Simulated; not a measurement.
# Hf2Ga3: a trial structure relaxed

Where does Hf2Ga3 go from the start given, A-type sesquioxide type (P-3m1, No. 164)?

Method: DFT PBE, scalar-relativistic, plane waves, PAW.

### Step 1. Starting point

It takes space group P-3m1 (No. 164, trigonal). Conventional cell: a = 4.008 Å, b = 4.008 Å, c = 6.236 Å, α = 90.00°, β = 90.00°, γ = 120.00°. Around Hf (site symmetry 3m) lie 7 Ga at 2.41 to 2.77 Å. Ga (site symmetry -3m) has 6 Hf at 2.77 Å as nearest neighbours. Around Ga (site symmetry 3m) lie 4 Hf at 2.41 to 2.49 Å.

As a file:

```cif
data_structure
_symmetry_space_group_name_H-M 'P 1'
_symmetry_Int_Tables_number 1
_cell_length_a 4.0082
_cell_length_b 4.0082
_cell_length_c 6.2361
_cell_angle_alpha 90.000
_cell_angle_beta 90.000
_cell_angle_gamma 120.000
_cell_volume 86.76
loop_
_atom_site_label
_atom_site_type_symbol
_atom_site_fract_x
_atom_site_fract_y
_atom_site_fract_z
_atom_site_occupancy
Hf1 Hf 0.33333 0.66667 0.24500 1
Hf2 Hf 0.66667 0.33333 0.75500 1
Ga1 Ga 0.00000 0.00000 0.00000 1
Ga2 Ga 0.33333 0.66667 0.64500 1
Ga3 Ga 0.66667 0.33333 0.35500 1
```

### Step 2. Quick check of gap, pressure and forces

input.yaml

```yaml
crystal:
  lattice:
    - [4.0081796107, 0.0, 0.0]
    - [-2.0040898054, 3.4711853658, 0.0]
    - [0.0, 0.0, 6.2360763994]
  atoms:
    - { symbol: Hf, position: [0.3333333333, 0.6666666667, 0.245] }
    - { symbol: Hf, position: [0.6666666667, 0.3333333333, 0.755] }
    - { symbol: Ga, position: [0.0, 0.0, 0.0] }
    - { symbol: Ga, position: [0.3333333333, 0.6666666667, 0.645] }
    - { symbol: Ga, position: [0.6666666667, 0.3333333333, 0.355] }
basis:
  ecutwfc: 420
kpoints:
  mp_grid: { grid: [6, 6, 4] }
hamiltonian:
  xc: pbe
scf:
  occupations: { method: gaussian, width: 0.1 }
  lower_state_search: "off"
output:
  forces: true
  stress: true
  eigenvalues: true
```

Started as:

```console
$ dft run input.yaml --threads 1 --pin off --max-ram 2560MiB --backend cpu --events-out ev --progress --plain --runs-dir out
```

Output, shortened:

```text
[...]
SCF converged after 8 iterations
Free energy (F): -42788.616916 eV
[...]
E sigma→0 (E₀):  -42788.608485 eV
Entropy (-TS):   -0.016862 eV (-3.372 meV/atom)
Fermi energy:    16.641175 eV
[...]
--- Forces (eV/Å), atoms counted from 1 ---
  atom   1  Hf    -0.00000000     0.00000000    -3.95489263
  atom   2  Hf     0.00000000    -0.00000000     3.95489263
  atom   3  Ga     0.00000000     0.00000000     0.00000000
  atom   4  Ga    -0.00000000    -0.00000000    -0.15056821
  atom   5  Ga    -0.00000000     0.00000000     0.15056821
[...]
--- Stress (GPa, compression-positive) ---
       36.031903      -0.000000       0.000000
        0.000000      36.031903      -0.000000
        0.000000      -0.000000      18.355524
  P = ⅓ Tr σ = 30.1398 GPa (301.398 kbar)
--- Band table (eV; the first three rows and the last of 24) ---
[...]
```

Run time: 4.2 s. Hardware: 1 thread of Intel Xeon 6975P-C (Granite Rapids), shared host; peak memory 0.43 GiB.

Read-out: pressure 30.1 GPa, largest force 3.95 eV/Å, gap on this mesh none (metal). Stress or forces are large, so a loose relaxation on a coarse mesh comes first.

### Step 3. Coarse relaxation

Edit input.yaml of step 2 so:

```diff
@@ -24 +24,6 @@
   eigenvalues: true
+relax:
+  adjacent_minimum: "off"
+  f_tol: 0.04
+  max_steps: 70
+  cell: { stress_tol: 0.4 }
```

Started as:

```console
$ dft run input.yaml --threads 1 --pin off --max-ram 2560MiB --backend cpu --events-out ev --progress --plain --runs-dir out
```

Output:

```text
Warning: RAYON_NUM_THREADS=1 ignored (pool sized by the plan → 1); use --threads N
Engine: dft, x86_64-unknown-linux-gnu
Pseudopotentials: kind: paw
Pseudopotential: Hf, paw, valence charge 26, recommended cutoff 420 eV (normal), Hf.paw
Pseudopotential: Ga, paw, valence charge 13, recommended cutoff 420 eV (normal), Ga.paw
Functional definition: PBE
  parameter kappa = 0.804
  parameter beta = 0.06672455060314922
  exchange = pbe_x(kappa = kappa, mu = beta*pi^2/3)
  correlation = pbe_c(beta = beta)
Crystal: 5 atoms, lattice volume = 86.763 Å³
Basis set: ecut = 420 eV, 1701 PW (Γ), exchange–correlation on 54×54×90 points (8 copies of the dense FFT grid, shifted against one another)
Bands: 55, of which v1, the nominal top of the filled ones, is band 46 counted from 1 (45 counted from 0)
Symmetry: 12 space group operations
Space group: P-3m1 (ITA 164), of the structure as read, at distance tolerance 4.4e-5 Å
k-points: 24 of 144
Non-local potential: Hf, projectors of the file, l = 0: 3, l = 1: 2, l = 2: 2, l = 3: 3
Non-local potential: Ga, projectors of the file, l = 0: 2, l = 1: 2, l = 2: 3, l = 3: 1
PAW form: soft (Blöchl's): semilocal exchange-correlation on the pseudo side does not see the compensation charge
PAW one-centre angular grid: Hf, 590 points (default); XC on 64 Gauss nodes
PAW one-centre angular grid: Ga, 590 points (default); XC on 64 Gauss nodes
Initial density: superposition of atomic densities (neutral atoms: chi_scale 0, normalization atom), corrected by the library's trained network
Initial wavefunctions: pseudopotential atomic-orbital guess
Functional: x = pbe(κ = 0.804, μ = 0.2195149727645171), c = pbe(β = 0.06672455060314922)
SCF iter   1: F=—  HF=-42788.619479 eV  |F-HF|=—  |Δ(HF+E_count)|=         —  Δρ=5.12e-3  dr2=1.46e-2  ethr=1.77e-3  ⟨swp⟩=5.9  Hψ=4302  notcnv=0
preconditioner: auto → LDOS  [metal: Δε(μ)=0.049 eV  Ē_g=16.969 eV  σ=0.100 eV  W_gap=0.27  n_scr=34 (ndim 8)  ℏωp=37.2 eV  f_vac=0.011  D(μ)=3.35/eV (n_scr^D=22)  β→1.0]
SCF iter   2: F=—  HF=-42788.617038 eV  |F-HF|=—  |Δ(HF+E_count)|=   2.44e-3  Δρ=1.09e-3  dr2=1.08e-3  ethr=1.60e-5  ⟨swp⟩=3.0  Hψ=2440  notcnv=0  defer=4
preconditioner: auto → Kerker (q_TF=auto, 2.750 Å⁻¹)  [metal: Δε(μ)=0.036 eV  Ē_g=16.981 eV  σ=0.100 eV  W_gap=0.20  n_scr=34 (ndim 8)  ℏωp=37.2 eV  f_vac=0.009  D(μ)=3.37/eV (n_scr^D=22)  β→0.5]
SCF iter   3: F=—  HF=-42788.616982 eV  |F-HF|=—  |Δ(HF+E_count)|=   5.59e-5  Δρ=5.45e-4  dr2=2.23e-4  ethr=1.19e-6  ⟨swp⟩=2.0  Hψ=2176  notcnv=0  defer=4
SCF iter   4: F=—  HF=-42788.616970 eV  |F-HF|=—  |Δ(HF+E_count)|=   1.20e-5  Δρ=2.86e-4  dr2=7.50e-5  ethr=2.45e-7  ⟨swp⟩=2.0  Hψ=2310  notcnv=0  defer=4
SCF iter   5: F=—  HF=-42788.616918 eV  |F-HF|=—  |Δ(HF+E_count)|=   5.21e-5  Δρ=9.78e-5  dr2=9.55e-6  ethr=8.24e-8  ⟨swp⟩=2.3  Hψ=2273  notcnv=0  defer=4
SCF iter   6: F=—  HF=-42788.616917 eV  |F-HF|=—  |Δ(HF+E_count)|=   1.11e-6  Δρ=3.90e-5  dr2=1.59e-6  ethr=1.05e-8  ⟨swp⟩=2.0  Hψ=2154  notcnv=0  defer=4
SCF iter   7: F=—  HF=-42788.616916 eV  |F-HF|=—  |Δ(HF+E_count)|=   1.09e-6  Δρ=1.46e-5  dr2=4.38e-7  ethr=1.75e-9  ⟨swp⟩=2.0  Hψ=2302  notcnv=0  defer=4
SCF iter   8: F=-42788.616916 eV  HF=-42788.616916 eV  |F-HF|=1.92e-8  |Δ(HF+E_count)|=   2.85e-8  Δρ=6.06e-6  dr2=6.00e-8  ethr=1.10e-10  ⟨swp⟩=7.6  Hψ=6114  notcnv=0
SCF 1 converged in 8 iterations: F = -42788.616916 eV  dr2 = 6.00e-8
relax step   1: F+E_penalty+E_count = -42788.61691609 eV  Δ(F+E_penalty+E_count) = +0.000e0 eV  max|allowed force component| = 3.955e0 eV/Å  Δτ_max = 0.0000 Å  P = +30.140 GPa  Ω = 86.763 Å³  (8 SCF iters, dr2 threshold 1.00e-7 eV, accepted)
Crystal: 5 atoms, lattice volume = 96.487 Å³
Basis set: ecut = 420 eV, 1875 PW (Γ), exchange–correlation on 54×54×90 points (8 copies of the dense FFT grid, shifted against one another)
Initial density: handed on by an earlier stage of this run
Initial wavefunctions: those handed on with the density
iter 1 solved again at ethr=9.38e-4 eV; its pass at ethr=3.10e-3 eV (dr2=8.54e-1 eV) is discarded
SCF iter   1: F=—  HF=-42791.002288 eV  |F-HF|=—  |Δ(HF+E_count)|=         —  Δρ=1.82e-2  dr2=8.56e-1  ethr=9.38e-4  ⟨swp⟩=1.0  Hψ=6964  notcnv=0
preconditioner: auto → LDOS  [metal: Δε(μ)=0.091 eV  Ē_g=16.761 eV  σ=0.100 eV  W_gap=0.48  n_scr=34 (ndim 8)  ℏωp=35.3 eV  f_vac=0.027  D(μ)=2.31/eV (n_scr^D=22)  β→1.0]
SCF iter   2: F=—  HF=-42790.910869 eV  |F-HF|=—  |Δ(HF+E_count)|=   9.14e-2  Δρ=1.32e-2  dr2=3.94e-1  ethr=9.38e-4  ⟨swp⟩=3.8  Hψ=2933  notcnv=0  defer=3
SCF iter   3: F=—  HF=-42790.813560 eV  |F-HF|=—  |Δ(HF+E_count)|=   9.73e-2  Δρ=3.49e-3  dr2=1.47e-2  ethr=4.33e-4  ⟨swp⟩=3.0  Hψ=2860  notcnv=0  defer=51
SCF iter   4: F=—  HF=-42790.808880 eV  |F-HF|=—  |Δ(HF+E_count)|=   4.68e-3  Δρ=8.84e-4  dr2=9.65e-4  ethr=1.62e-5  ⟨swp⟩=2.0  Hψ=2347  notcnv=0  defer=51
SCF iter   5: F=—  HF=-42790.808658 eV  |F-HF|=—  |Δ(HF+E_count)|=   2.22e-4  Δρ=2.85e-4  dr2=6.33e-5  ethr=1.06e-6  ⟨swp⟩=2.0  Hψ=2327  notcnv=0  defer=51
SCF iter   6: F=—  HF=-42790.808627 eV  |F-HF|=—  |Δ(HF+E_count)|=   3.11e-5  Δρ=6.64e-5  dr2=3.46e-6  ethr=6.96e-8  ⟨swp⟩=2.0  Hψ=2201  notcnv=0  defer=51
SCF iter   7: F=-42790.808629 eV  HF=-42790.808629 eV  |F-HF|=2.33e-10  |Δ(HF+E_count)|=   1.45e-6  Δρ=1.55e-5  dr2=1.65e-7  ethr=5.49e-10  ⟨swp⟩=10.5  Hψ=7136  notcnv=0
SCF 2 converged in 7 iterations: F = -42790.808629 eV  dr2 = 1.65e-7
relax step   2: F+E_penalty+E_count = -42790.80862864 eV  Δ(F+E_penalty+E_count) = -2.192e0 eV  max|allowed force component| = 1.906e0 eV/Å  Δτ_max = 0.1473 Å  P = +10.010 GPa  Ω = 96.487 Å³  energy of the carried Pulay correction = -3.498e-3 eV  (7 SCF iters, dr2 threshold 5.00e-7 eV, accepted)
Crystal: 5 atoms, lattice volume = 98.923 Å³
Basis set: ecut = 420 eV, 1923 PW (Γ), exchange–correlation on 54×54×90 points (8 copies of the dense FFT grid, shifted against one another)
iter 1 solved again at ethr=1.13e-3 eV; its pass at ethr=3.10e-3 eV (dr2=1.03e0 eV) is discarded
SCF iter   1: F=—  HF=-42791.934438 eV  |F-HF|=—  |Δ(HF+E_count)|=         —  Δρ=1.86e-2  dr2=1.04e0  ethr=1.13e-3  ⟨swp⟩=1.0  Hψ=6963  notcnv=0
preconditioner: auto → LDOS  [metal: Δε(μ)=0.064 eV  Ē_g=16.653 eV  σ=0.100 eV  W_gap=0.33  n_scr=34 (ndim 8)  ℏωp=34.8 eV  f_vac=0.030  D(μ)=2.88/eV (n_scr^D=22)  β→1.0]
SCF iter   2: F=—  HF=-42791.794139 eV  |F-HF|=—  |Δ(HF+E_count)|=   1.40e-1  Δρ=1.20e-2  dr2=2.94e-1  ethr=1.13e-3  ⟨swp⟩=4.0  Hψ=2898  notcnv=0
SCF iter   3: F=—  HF=-42791.725981 eV  |F-HF|=—  |Δ(HF+E_count)|=   6.82e-2  Δρ=3.82e-3  dr2=2.98e-2  ethr=3.23e-4  ⟨swp⟩=3.0  Hψ=2907  notcnv=0  defer=58
SCF iter   4: F=—  HF=-42791.720034 eV  |F-HF|=—  |Δ(HF+E_count)|=   5.95e-3  Δρ=7.63e-4  dr2=1.40e-3  ethr=3.28e-5  ⟨swp⟩=2.0  Hψ=2490  notcnv=0  defer=58
SCF iter   5: F=—  HF=-42791.719905 eV  |F-HF|=—  |Δ(HF+E_count)|=   1.29e-4  Δρ=3.25e-4  dr2=6.36e-5  ethr=1.54e-6  ⟨swp⟩=2.0  Hψ=2220  notcnv=0  defer=58
SCF iter   6: F=—  HF=-42791.719888 eV  |F-HF|=—  |Δ(HF+E_count)|=   1.70e-5  Δρ=6.94e-5  dr2=4.15e-6  ethr=6.99e-8  ⟨swp⟩=3.4  Hψ=2658  notcnv=0  defer=58
SCF iter   7: F=-42791.719889 eV  HF=-42791.719889 eV  |F-HF|=8.05e-8  |Δ(HF+E_count)|=   8.22e-7  Δρ=2.23e-5  dr2=4.30e-7  ethr=5.49e-10  ⟨swp⟩=11.1  Hψ=7349  notcnv=0
SCF 3 converged in 7 iterations: F = -42791.719889 eV  dr2 = 4.30e-7
relax step   3: F+E_penalty+E_count = -42791.71988906 eV  Δ(F+E_penalty+E_count) = -9.113e-1 eV  max|allowed force component| = 1.105e0 eV/Å  Δτ_max = 0.1955 Å  P = +4.329 GPa  Ω = 98.923 Å³  energy of the carried Pulay correction = -4.317e-3 eV  (7 SCF iters, dr2 threshold 5.00e-7 eV, accepted)
[... 12 lines left out ...]
relax step   4: F+E_penalty+E_count = -42792.23076521 eV  Δ(F+E_penalty+E_count) = -5.109e-1 eV  max|allowed force component| = 3.740e-1 eV/Å  Δτ_max = 0.1753 Å  P = +3.882 GPa  Ω = 99.175 Å³  energy of the carried Pulay correction = -4.401e-3 eV  (7 SCF iters, dr2 threshold 5.00e-7 eV, accepted)
[... 12 lines left out ...]
relax step   5: F+E_penalty+E_count = -42792.31018819 eV  Δ(F+E_penalty+E_count) = -7.942e-2 eV  max|allowed force component| = 3.712e-1 eV/Å  Δτ_max = 0.0742 Å  P = +1.935 GPa  Ω = 101.863 Å³  energy of the carried Pulay correction = -5.278e-3 eV  (7 SCF iters, dr2 threshold 5.00e-7 eV, accepted)
[... 11 lines left out ...]
relax step   6: F+E_penalty+E_count = -42792.34295624 eV  Δ(F+E_penalty+E_count) = -3.277e-2 eV  max|allowed force component| = 2.403e-1 eV/Å  Δτ_max = 0.0423 Å  P = -0.161 GPa  Ω = 103.393 Å³  energy of the carried Pulay correction = -5.766e-3 eV  (6 SCF iters, dr2 threshold 5.00e-7 eV, accepted)
[... 10 lines left out ...]
relax step   7: F+E_penalty+E_count = -42792.35131790 eV  Δ(F+E_penalty+E_count) = -8.362e-3 eV  max|allowed force component| = 2.983e-2 eV/Å  Δτ_max = 0.0318 Å  P = -0.013 GPa  Ω = 103.549 Å³  energy of the carried Pulay correction = -5.816e-3 eV  (6 SCF iters, dr2 threshold 5.00e-7 eV, accepted)
[... 12 lines left out ...]
relax step   8: F+E_penalty+E_count = -42792.38573599 eV  Δ(F+E_penalty+E_count) = -3.442e-2 eV  max|allowed force component| = 3.113e-2 eV/Å  Δτ_max = 0.0000 Å  P = +0.631 GPa  Ω = 103.549 Å³  stress off target by 8.38e-1 GPa  SCF on the basis re-selected at this cell (its energy is not comparable with the rows above)  (7 SCF iters)
[... 10 lines left out ...]
relax step   9: F+E_penalty+E_count = -42792.38785926 eV  Δ(F+E_penalty+E_count) = -2.123e-3 eV  max|allowed force component| = 8.449e-3 eV/Å  Δτ_max = 0.0082 Å  P = -0.093 GPa  Ω = 104.558 Å³  energy of the carried Pulay correction = -2.718e-4 eV  (5 SCF iters, dr2 threshold 5.00e-7 eV, accepted)
iter 1 solved again at ethr=3.92e-8 eV; its pass at ethr=3.10e-3 eV (dr2=3.57e-5 eV) is discarded
SCF iter   1: F=—  HF=-42792.387587 eV  |F-HF|=—  |Δ(HF+E_count)|=         —  Δρ=2.09e-4  dr2=1.18e-6  ethr=3.92e-8  ⟨swp⟩=4.0  Hψ=8190  notcnv=0
preconditioner: auto → LDOS  [metal: Δε(μ)=0.032 eV  Ē_g=16.567 eV  σ=0.100 eV  W_gap=0.18  n_scr=22 (ndim 8)  ℏωp=33.9 eV  f_vac=0.046  D(μ)=2.70/eV (n_scr^D=20)  β→1.0]
SCF iter   2: F=—  HF=-42792.388124 eV  |F-HF|=—  |Δ(HF+E_count)|=   5.37e-4  Δρ=1.18e-5  dr2=1.62e-7  ethr=1.29e-9  ⟨swp⟩=2.9  Hψ=2474  notcnv=0
SCF iter   3: F=—  HF=-42792.388123 eV  |F-HF|=—  |Δ(HF+E_count)|=   3.81e-7  Δρ=1.07e-5  dr2=1.09e-7  ethr=1.78e-10  ⟨swp⟩=3.0  Hψ=2714  notcnv=0
SCF iter   4: F=—  HF=-42792.388123 eV  |F-HF|=—  |Δ(HF+E_count)|=   2.43e-7  Δρ=4.16e-6  dr2=2.06e-8  ethr=1.20e-10  ⟨swp⟩=2.0  Hψ=2411  notcnv=0
SCF iter   5: F=-42792.388123 eV  HF=-42792.388123 eV  |F-HF|=1.71e-9  |Δ(HF+E_count)|=   2.11e-8  Δρ=1.20e-6  dr2=1.38e-9  ethr=3.52e-12  ⟨swp⟩=3.7  Hψ=5985  notcnv=0
SCF 10 converged in 5 iterations: F = -42792.388123 eV  dr2 = 1.38e-9
relax step  10: F+E_penalty+E_count = -42792.38812344 eV  Δ(F+E_penalty+E_count) = -2.642e-4 eV  max|allowed force component| = 8.064e-3 eV/Å  Δτ_max = 0.0000 Å  P = -0.097 GPa  Ω = 104.558 Å³  stress off target by 1.15e-1 GPa  SCF on the basis re-selected at this cell (its energy is not comparable with the rows above)  (5 SCF iters)
basis re-selected at this cell: Δ(F+E_penalty+E_count) = -2.642e-4 eV, ΔP = -0.004 GPa vs the last step (what re-selecting the basis moved, of the pressure what is left beyond the Pulay correction that the steps carried, after the strain that the cell walked since its last selection, with what the two solves' SCF thresholds leave and, on support functions, any second-order correction that the steps lacked; it is no measure of the basis error at this ecutwfc). This SCF's stress stands 1.15e-1 GPa from its target on what of the cell is left free (relax.cell.stress_tol is 4.00e-1 GPa) and its largest allowed force component is 8.06e-3 eV/Å (relax.f_tol is 4.00e-2 eV/Å): within both
SCF converged after 5 iterations
Free energy (F): -42792.388123 eV
Harris-Foulkes:  -42792.388123 eV  (|F-HF|=1.71e-9)
Internal energy: -42792.374648 eV  (E = F + TS)
E sigma→0 (E₀):  -42792.381386 eV
Entropy (-TS):   -0.013476 eV (-2.695 meV/atom)
Fermi energy:    13.475746 eV
--- Per-component energies (eV) ---
  E_band       = -228.737182
  E_kinetic    = 1193.813687
  E_local      = -17845.294856  (includes V_loc(G=0)·N_el)
  E_nonlocal   = -1222.798159
  E_hartree    = 8362.018216
  E_xc         = -808.173931
  E_vxc        = -707.174207  (∫ρ·V_xc dr)
  E_paw        = -19812.064289  (= ΣΔE_a)
  E_vpaw       = 1628.676287  (= ΣTr[D̂ρ^β])
  E_aug_tail   = -0.000331  (compensation charges beyond the density's cutoff)
  E_ewald      = -12659.874984
  E_smearing   = -0.013476  (= −TS)
  E_closure    = 0.000000  (closes the sum)
  Σ components = -42792.388123   (vs F -42792.388123, Δ=0.00e0)
--- Forces (eV/Å), atoms counted from 1 ---
  atom   1  Hf    -0.00000000     0.00000000     0.00806364
  atom   2  Hf     0.00000000    -0.00000000    -0.00806364
  atom   3  Ga     0.00000000     0.00000000     0.00000000
  atom   4  Ga    -0.00000000     0.00000000     0.00318331
  atom   5  Ga     0.00000000    -0.00000000    -0.00318331
  max |Σ_I F_I| component: 1.39e-17 eV/Å
--- Stress (GPa, compression-positive) ---
       -0.115393       0.000000      -0.000000
        0.000000      -0.115393       0.000000
       -0.000000       0.000000      -0.060404
  P = ⅓ Tr σ = -0.0971 GPa (-0.971 kbar)
--- Band table (eV; the first three rows and the last of 24) ---
  k-point 0: bands = ["-48.6957", "-48.6641", "-17.4852", "-17.4852", "-17.3979", "-17.3023", "-17.3023", "-17.2472", "-1.1882", "-1.1882", "-1.1641", "-1.1456", "-1.1456", "-1.1237", "-1.1199", "-1.1199", "-1.0764", "-1.0764", "-1.0481", "-1.0325", "-1.0325", "-0.9893", "-0.9893", "1.2988", "1.3114", "1.3176", "1.3291", "1.3428", "1.3428", "1.3455", "1.3455", "1.3491", "1.3535", "1.3535", "1.3643", "1.3653", "1.3653", "3.8973", "7.8918", "7.9912", "10.9026", "10.9026", "12.6617", "12.6617", "13.4098", "13.4098", "13.7762", "14.6667", "15.9401", "15.9401", "16.3409", "17.2661", "17.9856", "17.9856", "18.1533"]
  k-point 1: bands = ["-48.6957", "-48.6641", "-17.4849", "-17.4849", "-17.3965", "-17.3026", "-17.3026", "-17.2509", "-1.1786", "-1.1786", "-1.1623", "-1.1450", "-1.1450", "-1.1175", "-1.1175", "-1.1093", "-1.0945", "-1.0945", "-1.0458", "-1.0382", "-1.0382", "-0.9766", "-0.9766", "1.2987", "1.3114", "1.3177", "1.3291", "1.3427", "1.3427", "1.3453", "1.3453", "1.3487", "1.3547", "1.3547", "1.3659", "1.3659", "1.3671", "4.2091", "6.5339", "9.3703", "10.7598", "10.7598", "12.5745", "12.5745", "13.1477", "13.7617", "13.7665", "13.7665", "16.0251", "16.0251", "16.4720", "17.2031", "17.5002", "17.5002", "19.2677"]
  k-point 2: bands = ["-48.6957", "-48.6642", "-17.4847", "-17.4847", "-17.3950", "-17.3029", "-17.3029", "-17.2547", "-1.1662", "-1.1662", "-1.1606", "-1.1356", "-1.1356", "-1.1267", "-1.1267", "-1.1114", "-1.1114", "-1.0937", "-1.0449", "-1.0415", "-1.0415", "-0.9673", "-0.9673", "1.2986", "1.3115", "1.3179", "1.3290", "1.3427", "1.3427", "1.3450", "1.3450", "1.3485", "1.3559", "1.3559", "1.3665", "1.3665", "1.3696", "4.8534", "5.4962", "10.6393", "10.6393", "10.6668", "11.5660", "12.4732", "12.4732", "13.6180", "14.2993", "14.2993", "15.5914", "15.5914", "15.9308", "18.4536", "18.4669", "18.4669", "18.6833"]
  k-point 23: bands = ["-48.6798", "-48.6798", "-17.5334", "-17.4888", "-17.4888", "-17.2720", "-17.2356", "-17.2356", "-1.1775", "-1.1775", "-1.1551", "-1.1362", "-1.1290", "-1.1290", "-1.0925", "-1.0925", "-1.0878", "-1.0635", "-1.0635", "-1.0635", "-1.0385", "-1.0385", "-0.9943", "1.3120", "1.3120", "1.3180", "1.3180", "1.3307", "1.3444", "1.3444", "1.3475", "1.3567", "1.3567", "1.3634", "1.3673", "1.3701", "1.3701", "7.0918", "7.5431", "7.5431", "9.3042", "9.3042", "10.2559", "12.5978", "12.5978", "13.5769", "14.4642", "15.0184", "15.3611", "15.3611", "16.0867", "16.0867", "18.3719", "18.3719", "18.7235"]
--- Relaxed structure (8 steps of the walk, 8 accepted, 2 SCFs on fresh bases) ---
  F+E_penalty+E_count = -42792.38812344 eV   max|allowed force component| = 8.064e-3 eV/Å   (the final SCF, on the basis selected at the relaxed cell)
  cell:  # Å, volume = 104.5580 Å³
    - [4.584485096754713, 3.301809377502675e-11, 1.3158659589851052e-17]
    - [-2.2922425484059508, 3.970280557044232, -9.632807379274407e-18]
    - [2.0472736874633426e-17, -5.4856533122548636e-18, 5.744413619853418]
  atoms:
    - { symbol: Hf, position: [0.3333333333333333, 0.6666666666666667, 0.15040300330142428] }
    - { symbol: Hf, position: [0.6666666666666666, 0.3333333333333333, 0.8495969966985756] }
    - { symbol: Ga, position: [7.163305583691199e-34, 6.886870885703895e-34, -2.64266695375401e-18] }
    - { symbol: Ga, position: [0.3333333333333333, 0.6666666666666667, 0.6328876442261886] }
    - { symbol: Ga, position: [0.6666666666666666, 0.3333333333333333, 0.36711235577381157] }
```

Run time: 42 s. Hardware: 1 thread of Intel Xeon 6975P-C (Granite Rapids), shared host; peak memory 0.47 GiB.

The steps of the relaxation:

```
step  E - E(step 1) (eV/cell)  largest force component (eV/Å)  pressure (GPa)  volume (Å³)
   1                   0.0000                          3.9549           30.14        86.76
   2                  -2.1917                          1.9062           10.01        96.49
   3                  -3.1030                          1.1052            4.33        98.92
   4                  -3.6138                          0.3740            3.88        99.18
   5                  -3.6933                          0.3712            1.94       101.86
   6                  -3.7260                          0.2403           -0.16       103.39
   7                  -3.7344                          0.0298           -0.01       103.55
   8                  -3.7688                          0.0311            0.63       103.55
   9                  -3.7709                          0.0084           -0.09       104.56
  10                  -3.7712                          0.0081           -0.10       104.56
```

Step 1 is the start. Steps 8, 10 each repeat the geometry before them on a plane-wave basis chosen anew, so the energy can jump there without any move.

|  | before | after | change |
| --- | --- | --- | --- |
| a (Å) | 4.008 | 4.584 | +14.4 % |
| b (Å) | 4.008 | 4.584 | +14.4 % |
| c (Å) | 6.236 | 5.744 | -7.9 % |
| volume (Å³/atom) | 17.35 | 20.91 | +20.5 % |
| shortest distance (Å) | 2.414 | 2.772 | +14.8 % |
| space group (0.01 Å) | P-3m1 | P-3m1 | same |

Forces and stress were held to the start's 12 operations: a distortion of lower symmetry was not tested.

(Part 1 of 2 ends here.)
